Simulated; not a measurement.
# GeP: the cost of one run

Program: an electronic-structure code. Level of theory: DFT PBE, scalar-relativistic, plane waves, PAW. These are calculated values, not measurements.

## (1) The structure to begin with

The structure is hexagonal, space group P-6m2 (No. 187). The conventional cell has a = 3.376 Å, b = 3.376 Å, c = 3.225 Å, α = 90.00°, β = 90.00°, γ = 120.00°. Ge (site symmetry -6m2) is surrounded by 6 P at 2.53 Å. Around P (site symmetry -6m2) lie 6 Ge at 2.53 Å.

As a file:

```cif
data_structure
_symmetry_space_group_name_H-M 'P 1'
_symmetry_Int_Tables_number 1
_cell_length_a 3.3759
_cell_length_b 3.3759
_cell_length_c 3.2248
_cell_angle_alpha 90.000
_cell_angle_beta 90.000
_cell_angle_gamma 120.000
_cell_volume 31.83
loop_
_atom_site_label
_atom_site_type_symbol
_atom_site_fract_x
_atom_site_fract_y
_atom_site_fract_z
_atom_site_occupancy
Ge1 Ge 0.66667 0.33333 0.00000 1
P1 P 0.00000 0.00000 0.50000 1
```

The cell is invented: species swapped into a database cell of NbS (P-6m2, No. 187), with Ge on the Nb sites and P on the S sites. Its size is a rough estimate.

## (2) A first look at the guess

The input, input.yaml:

```yaml
crystal:
  lattice:
    - [3.37591111, 0.0, 0.0]
    - [-1.68795556, 2.92362479, 0.0]
    - [0.0, 0.0, 3.22475105]
  atoms:
    - { symbol: Ge, position: [0.66666667, 0.33333333, 0.0] }
    - { symbol: P, position: [0.0, 0.0, 0.5] }
basis:
  ecutwfc: 420
kpoints:
  mp_grid: { grid: [6, 6, 6] }
hamiltonian:
  xc: pbe
scf:
  occupations: { method: gaussian, width: 0.1 }
  lower_state_search: "off"
output:
  forces: true
  stress: true
  eigenvalues: true
```

Command:

```
> dft run input.yaml --threads 1 --pin off --max-ram 2560MiB --backend cpu --events-out ev --progress --plain --runs-dir out
```

What time and memory should one allow on 1 thread of Intel Xeon Platinum 8259CL at 2.50GHz (Skylake/Cascade Lake), shared host?

About 2.1 s, with a peak of 0.34 GiB.
